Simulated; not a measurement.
# WCl6: the cost of one run

Method: DFT PBEsol, scalar-relativistic, plane waves, PAW.

### 1 The system as given

The structure is trigonal, space group R-3 (No. 148). The conventional cell has a = 6.088 Å, b = 6.088 Å, c = 16.680 Å, α = 90.00°, β = 90.00°, γ = 120.00°. Around W (site symmetry -3) lie 6 Cl at 2.24 Å. Around Cl (site symmetry 1) lie 1 W at 2.24 Å.

As a file:

```
W Cl
1.0
     3.04400    1.75745    5.56000
    -3.04400    1.75745    5.56000
     0.00000   -3.51491    5.56000
W Cl
1 6
Direct
  0.00000 0.00000 0.00000
  0.37500 0.08000 0.78500
  0.78500 0.37500 0.08000
  0.08000 0.78500 0.37500
  0.62500 0.92000 0.21500
  0.21500 0.62500 0.92000
  0.92000 0.21500 0.62500
```

The structure comes from the Crystallography Open Database.

(A quick probe on a coarse mesh, which set the mesh and smearing, is not shown.)

### 3 Coarse relaxation

input.yaml reads:

```yaml
crystal:
  lattice:
    - [3.043999354, 1.7574538464, 5.5599998712]
    - [-3.043999354, 1.7574538464, 5.5599998712]
    - [0.0, -3.514907693, 5.5599998712]
  atoms:
    - { symbol: W, position: [0.0, 0.0, 0.0] }
    - { symbol: Cl, position: [0.375, 0.08, 0.785] }
    - { symbol: Cl, position: [0.785, 0.375, 0.08] }
    - { symbol: Cl, position: [0.08, 0.785, 0.375] }
    - { symbol: Cl, position: [0.625, 0.92, 0.215] }
    - { symbol: Cl, position: [0.215, 0.625, 0.92] }
    - { symbol: Cl, position: [0.92, 0.215, 0.625] }
basis:
  ecutwfc: 420
kpoints:
  mp_grid: { grid: [6, 6, 6] }
hamiltonian:
  xc: pbesol
scf:
  occupations: { method: gaussian, width: 0.1 }
output:
  forces: true
  stress: true
  eigenvalues: true
relax:
  adjacent_minimum: "off"
  f_tol: 0.05
  max_steps: 80
  cell: { stress_tol: 0.5 }
```

Launch:

```bash
> dft run input.yaml --threads 2 --pin off --max-ram 5632MiB --backend cpu --events-out ev --progress --plain --runs-dir out
```

**Question.** How long does this run take on 2 threads of Arm Neoverse V1, shared host, and how much memory does it need?

About 37 s, with a peak of 0.57 GiB.
